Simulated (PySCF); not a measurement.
# C₈H₈: runs on many settings

Which settings matter for C₈H₈ (`C#CCCC=C=C=C`)?

Programs: PySCF 2.14.0, with density-fitted response routines of our own. Each step states its level of theory. These are calculated values for one molecule, in the gas phase or a continuum, unless marked as measured. Atoms count from 0, in the outputs and in this text.

### 1 Starting geometry

16 atoms, charge 0, multiplicity 1; geometry from: GFN2-xTB.

Bonds of the start (Å): C0–C1 1.20, C1–C2 1.45, C2–C3 1.54, C3–C4 1.50, C4–C5 1.31, C5–C6 1.26, C6–C7 1.31, C0–H8 1.05, C2–H9 1.09, C2–H10 1.09, C3–H11 1.09, C3–H12 1.09, C4–H13 1.08, C7–H14 1.08, C7–H15 1.08.

### 2 Shielding tensors: OLYP/def2-SVP

Job settings and geometry (Å):

```
{"job": {"kind": "nmr", "xc": "OLYP", "basis": "def2-SVP", "pop": true, "grid": 0, "scf": {"max_cycle": 53}}, "charge": 0, "multiplicity": 1}
C     -3.494611     1.079391     0.129777
C     -2.572863     0.699952    -0.532139
C     -1.456091     0.211191    -1.313731
C     -0.609605    -0.805450    -0.526067
C      0.049196    -0.157181     0.652229
C      1.349232    -0.057684     0.787878
C      2.602869     0.014950     0.872412
C      3.902876     0.111383     0.976242
H     -4.305559     1.422878     0.699316
H     -1.842968    -0.265352    -2.219661
H     -0.827941     1.056579    -1.610348
H      0.146620    -1.231711    -1.188518
H     -1.261913    -1.611195    -0.176106
H     -0.615134     0.264415     1.396504
H      4.559133    -0.296087     0.223368
H      4.369162     0.599534     1.817435
```

Method: GIAO OLYP/def2-SVP NMR shielding, non-relativistic, gas phase.

On the command line:

```bash
> OMP_NUM_THREADS=1 python probes_run.py task.json out
```

This one command runs all jobs of the session in turn.

Output:

```text
final grid: 13648 points
cycle   1  E = -309.0367011072  dE =  8.510e-01  |g| = 5.330e-01  |ddm| = 4.712e+00
cycle   2  E = -309.0115307215  dE =  2.517e-02  |g| = 6.053e-01  |ddm| = 1.605e+00
cycle   3  E = -309.1201044181  dE = -1.086e-01  |g| = 1.212e-01  |ddm| = 9.686e-01
cycle   4  E = -309.1226396197  dE = -2.535e-03  |g| = 7.764e-02  |ddm| = 1.855e-01
cycle   5  E = -309.1240509768  dE = -1.411e-03  |g| = 3.401e-02  |ddm| = 9.831e-02
cycle   6  E = -309.1243851581  dE = -3.342e-04  |g| = 8.376e-03  |ddm| = 3.866e-02
cycle   7  E = -309.1244029589  dE = -1.780e-05  |g| = 3.400e-03  |ddm| = 1.119e-02
cycle   8  E = -309.1244056402  dE = -2.681e-06  |g| = 1.545e-03  |ddm| = 4.277e-03
cycle   9  E = -309.1244062920  dE = -6.518e-07  |g| = 3.299e-04  |ddm| = 1.694e-03
cycle  10  E = -309.1244063198  dE = -2.782e-08  |g| = 6.839e-05  |ddm| = 4.461e-04
cycle  11  E = -309.1244063204  dE = -5.873e-10  |g| = 5.092e-05  |ddm| = 1.246e-04
cycle  12  E = -309.1244063211  dE = -6.526e-10  |g| = 9.911e-06  |ddm| = 5.769e-05
converged SCF energy = -309.1244063211

GIAO shielding tensors (ppm)
atom      isotropic    diamagn.    paramagn.     s11        s22        s33       span
  0 C      127.971     258.384    -130.412     63.288     66.640    253.986    190.698
  1 C      115.882     253.549    -137.666     24.974     32.650    290.022    265.048
  2 C      170.173     251.746     -81.573    159.945    169.737    180.837     20.892
  3 C      154.417     248.810     -94.393    143.430    157.515    162.305     18.876
  4 C       81.202     264.317    -183.115     17.002     56.495    170.109    153.107
  5 C       31.221     250.748    -219.527     13.449     36.193     44.022     30.573
  6 C       25.799     254.108    -228.309      0.089     31.555     45.753     45.665
  7 C      103.390     262.328    -158.938     43.040     87.496    179.635    136.595
  8 H       30.647      36.236      -5.589     25.575     25.844     40.522     14.947
  9 H       29.232      24.887       4.345     23.955     28.522     35.220     11.265
 10 H       29.552      30.984      -1.432     25.269     28.778     34.607      9.338
 11 H       29.574      32.391      -2.817     25.671     29.010     34.041      8.370
 12 H       29.246      30.130      -0.884     26.008     28.128     33.601      7.593
 13 H       25.408      34.921      -9.513     22.721     24.768     28.735      6.014
 14 H       26.596      33.049      -6.453     25.039     25.770     28.979      3.940
 15 H       26.528      31.130      -4.603     24.996     25.636     28.950      3.954
```

Wall time 20 s (1 thread of Arm Neoverse V2, shared host); peak memory 0.67 GiB.

The run ended normally, but its values are not to be used for the molecule: grid level 0 is too coarse.

### 3 Nuclear shieldings: PBE0/6-31++G**

Settings changed since step 2:

```diff
@@ -1,2 +1,2 @@
-{"job": {"kind": "nmr", "xc": "OLYP", "basis": "def2-SVP", "pop": true, "grid": 0, "scf": {"max_cycle": 53}}, "charge": 0, "multiplicity": 1}
+{"job": {"kind": "nmr", "xc": "PBE0", "basis": "6-31++G**", "pop": true, "scf": {"damp": 0.1}}, "charge": 0, "multiplicity": 1}
 C     -3.494611     1.079391     0.129777
```

Method: GIAO PBE0/6-31++G** NMR shielding, non-relativistic, gas phase.

Output:

```text
damping 0.10 in the first 6 cycles
final grid: 132640 points
cycle   1  E = -309.0823605743  dE =  1.165e+00  |g| = 3.942e-01  |ddm| = 5.800e+02
cycle   2  E = -309.1054691352  dE = -2.311e-02  |g| = 2.815e-01  |ddm| = 1.087e+01
cycle   3  E = -309.1062949101  dE = -8.258e-04  |g| = 2.832e-01  |ddm| = 6.341e+00
cycle   4  E = -309.0816453942  dE =  2.465e-02  |g| = 4.130e-01  |ddm| = 3.316e+00
cycle   5  E = -308.9823047908  dE =  9.934e-02  |g| = 7.284e-01  |ddm| = 3.247e+00
cycle   6  E = -308.4666138646  dE =  5.157e-01  |g| = 1.536e+00  |ddm| = 6.530e+00
cycle   7  E = -305.9077902501  dE =  2.559e+00  |g| = 3.255e+00  |ddm| = 3.702e+01
cycle   8  E = -309.0738437549  dE = -3.166e+00  |g| = 4.446e-01  |ddm| = 3.562e+01
cycle   9  E = -309.0684792636  dE =  5.364e-03  |g| = 4.560e-01  |ddm| = 2.199e+00
cycle  10  E = -309.1277736489  dE = -5.929e-02  |g| = 7.372e-02  |ddm| = 1.307e+00
cycle  11  E = -309.1289678797  dE = -1.194e-03  |g| = 2.512e-02  |ddm| = 3.632e-01
cycle  12  E = -309.1291495955  dE = -1.817e-04  |g| = 8.760e-03  |ddm| = 1.423e-01
cycle  13  E = -309.1291686002  dE = -1.900e-05  |g| = 1.899e-03  |ddm| = 3.597e-02
cycle  14  E = -309.1291695084  dE = -9.082e-07  |g| = 8.441e-04  |ddm| = 2.717e-02
cycle  15  E = -309.1291696845  dE = -1.761e-07  |g| = 1.899e-04  |ddm| = 5.143e-03
cycle  16  E = -309.1291696929  dE = -8.355e-09  |g| = 5.619e-05  |ddm| = 1.049e-03
cycle  17  E = -309.1291696938  dE = -9.618e-10  |g| = 1.510e-05  |ddm| = 1.037e-03
converged SCF energy = -309.1291696938

GIAO shielding tensors (ppm)
atom      isotropic    diamagn.    paramagn.     s11        s22        s33       span
  0 C      131.167     223.357     -92.190     67.293     71.131    255.076    187.782
  1 C      117.175     305.348    -188.174     25.253     33.604    292.668    267.416
  2 C      176.249     221.038     -44.789    166.031    175.746    186.970     20.938
  3 C      160.235     260.896    -100.661    150.070    162.625    168.010     17.940
  4 C       85.811     281.122    -195.312     19.088     61.903    176.441    157.353
  5 C       35.595     235.362    -199.767     15.391     40.106     51.288     35.897
  6 C       28.315     268.765    -240.450      0.516     35.613     48.816     48.300
  7 C      108.439     260.126    -151.687     45.933     93.954    185.429    139.496
  8 H       30.275      31.770      -1.496     25.011     25.305     40.508     15.497
  9 H       29.192      24.311       4.881     23.656     28.418     35.503     11.847
 10 H       29.479      23.482       5.997     24.951     28.658     34.828      9.877
 11 H       29.422      30.395      -0.974     25.188     28.681     34.395      9.208
 12 H       29.200      32.885      -3.685     25.816     28.008     33.776      7.961
 13 H       25.228      32.604      -7.376     22.354     24.751     28.580      6.226
 14 H       26.437      31.399      -4.962     24.596     25.669     29.046      4.449
 15 H       26.360      28.933      -2.573     24.550     25.493     29.036      4.486
```

It took 35 s on 1 thread of Arm Neoverse V2, shared host; peak memory 0.84 GiB.

Shifts follow as δ = σ(reference) − σ, with reference shieldings (ppm) from runs at the same level and on the same kind of geometry: ¹H TMS 31.85, ¹³C TMS 198.5. The references are single molecules in the gas phase. Atoms listed in one row are averaged.

| atoms | environment | σ (ppm) | δ (ppm) |
| --- | --- | --- | --- |
| C6 | inner carbon of a cumulene | 28.3 | 170.1 |
| C5 | inner carbon of a cumulene | 35.6 | 162.9 |
| C4 | terminal carbon of a cumulated C=C=C unit | 85.8 | 112.7 |
| C7 | terminal carbon of a cumulated C=C=C unit | 108.4 | 90.0 |
| C1 | alkyne carbon | 117.2 | 81.3 |
| C0 | terminal alkyne carbon | 131.2 | 67.3 |
| C3 | allylic sp3 CH2 | 160.2 | 38.2 |
| C2 | propargylic sp3 CH2 | 176.2 | 22.2 |
| H13 | hydrogen on a terminal carbon of a cumulated C=C=C unit | 25.23 | 6.62 |
| H14, H15 | hydrogen on a terminal carbon of a cumulated C=C=C unit | 26.40 | 5.45 |
| H11, H12 | hydrogen on an allylic sp3 CH2 | 29.31 | 2.54 |
| H9, H10 | hydrogen on a propargylic sp3 CH2 | 29.34 | 2.52 |
| H8 | hydrogen on a terminal alkyne carbon | 30.27 | 1.58 |

The run also stored atomic charges by several schemes (e):

| atoms | IAO | Hirshfeld | ESP fit |
| --- | --- | --- | --- |
| C0 | -0.27 | -0.13 | -0.56 |
| C1 | -0.02 | -0.04 | 0.13 |
| C2 | -0.28 | -0.06 | -0.18 |
| C3 | -0.25 | -0.07 | 0.06 |
| C4 | -0.15 | -0.04 | -0.16 |
| C5 | -0.05 | -0.04 | -0.20 |
| C6 | -0.02 | -0.03 | 0.21 |
| C7 | -0.35 | -0.11 | -0.60 |

Mulliken charges and Mayer bond orders break down with diffuse functions, so they are left out here.

With diffuse functions Mulliken charges and Mayer bond orders lose their meaning; the other schemes are steadier.

### 4 Nuclear shieldings: X3LYP/pcSseg-1

Settings changed since step 3:

```diff
@@ -1,2 +1,2 @@
-{"job": {"kind": "nmr", "xc": "PBE0", "basis": "6-31++G**", "pop": true, "scf": {"damp": 0.1}}, "charge": 0, "multiplicity": 1}
+{"job": {"kind": "nmr", "xc": "X3LYP", "basis": "pcSseg-1", "pop": true}, "charge": 0, "multiplicity": 1}
 C     -3.494611     1.079391     0.129777
```

Method: GIAO X3LYP/pcSseg-1 NMR shielding, non-relativistic, gas phase.

Output:

```text
coarse grid: 13648 points
cycle   1  E = -309.1929866309  dE =  1.114e+00  |g| = 4.464e-01  |ddm| = 4.218e+00
cycle   2  E = -309.2007541199  dE = -7.767e-03  |g| = 4.171e-01  |ddm| = 1.155e+00
cycle   3  E = -309.2473876851  dE = -4.663e-02  |g| = 8.895e-02  |ddm| = 5.303e-01
cycle   4  E = -309.2488076825  dE = -1.420e-03  |g| = 5.112e-02  |ddm| = 1.059e-01
cycle   5  E = -309.2494425887  dE = -6.349e-04  |g| = 1.485e-02  |ddm| = 4.881e-02
cycle   6  E = -309.2494947402  dE = -5.215e-05  |g| = 4.558e-03  |ddm| = 1.463e-02
cycle   7  E = -309.2495001548  dE = -5.415e-06  |g| = 9.055e-04  |ddm| = 4.525e-03
final grid: 132640 points
cycle   8  E = -309.3187982231  dE = -3.505e-05  |g| = 5.801e-03  |ddm| = 5.225e-02
cycle   9  E = -309.3187946897  dE =  3.533e-06  |g| = 6.956e-03  |ddm| = 1.278e-02
cycle  10  E = -309.3188061383  dE = -1.145e-05  |g| = 1.941e-03  |ddm| = 6.699e-03
cycle  11  E = -309.3188070910  dE = -9.527e-07  |g| = 2.692e-04  |ddm| = 1.597e-03
cycle  12  E = -309.3188071031  dE = -1.206e-08  |g| = 1.470e-04  |ddm| = 2.930e-04
cycle  13  E = -309.3188071081  dE = -5.012e-09  |g| = 5.166e-05  |ddm| = 1.657e-04
cycle  14  E = -309.3188071088  dE = -6.891e-10  |g| = 1.532e-05  |ddm| = 5.504e-05
converged SCF energy = -309.3188071088

GIAO shielding tensors (ppm)
atom      isotropic    diamagn.    paramagn.     s11        s22        s33       span
  0 C      107.809     256.890    -149.081     33.596     37.944    251.888    218.292
  1 C       94.555     262.600    -168.045     -9.913     -0.490    294.069    303.983
  2 C      158.919     248.592     -89.673    149.581    157.279    169.897     20.316
  3 C      140.996     248.444    -107.447    130.548    143.343    149.098     18.550
  4 C       59.528     266.378    -206.850    -16.016     35.976    158.624    174.640
  5 C        3.815     252.969    -249.154    -20.596      5.194     26.847     47.443
  6 C       -4.412     258.672    -263.083    -37.865      8.285     16.345     54.210
  7 C       84.660     265.494    -180.835     14.197     72.253    167.530    153.333
  8 H       30.381      34.099      -3.717     25.245     25.461     40.437     15.192
  9 H       29.150      25.788       3.362     23.684     28.495     35.272     11.588
 10 H       29.486      29.769      -0.283     25.132     28.709     34.617      9.485
 11 H       29.545      32.336      -2.792     25.454     28.981     34.199      8.745
 12 H       29.168      30.631      -1.463     25.870     28.133     33.502      7.631
 13 H       25.294      32.788      -7.493     22.360     24.762     28.761      6.401
 14 H       26.442      31.477      -5.035     24.623     25.565     29.138      4.515
 15 H       26.382      28.920      -2.538     24.583     25.442     29.121      4.538
```

Run time: 22 s. Hardware: 1 thread of Arm Neoverse V2, shared host; peak memory 0.82 GiB.

This run: δ C6 186.6, C5 178.4, C4 122.6, C7 97.5, H13 6.52, H14 5.40 ppm (means over like atoms).

[end of part 1 of 2]
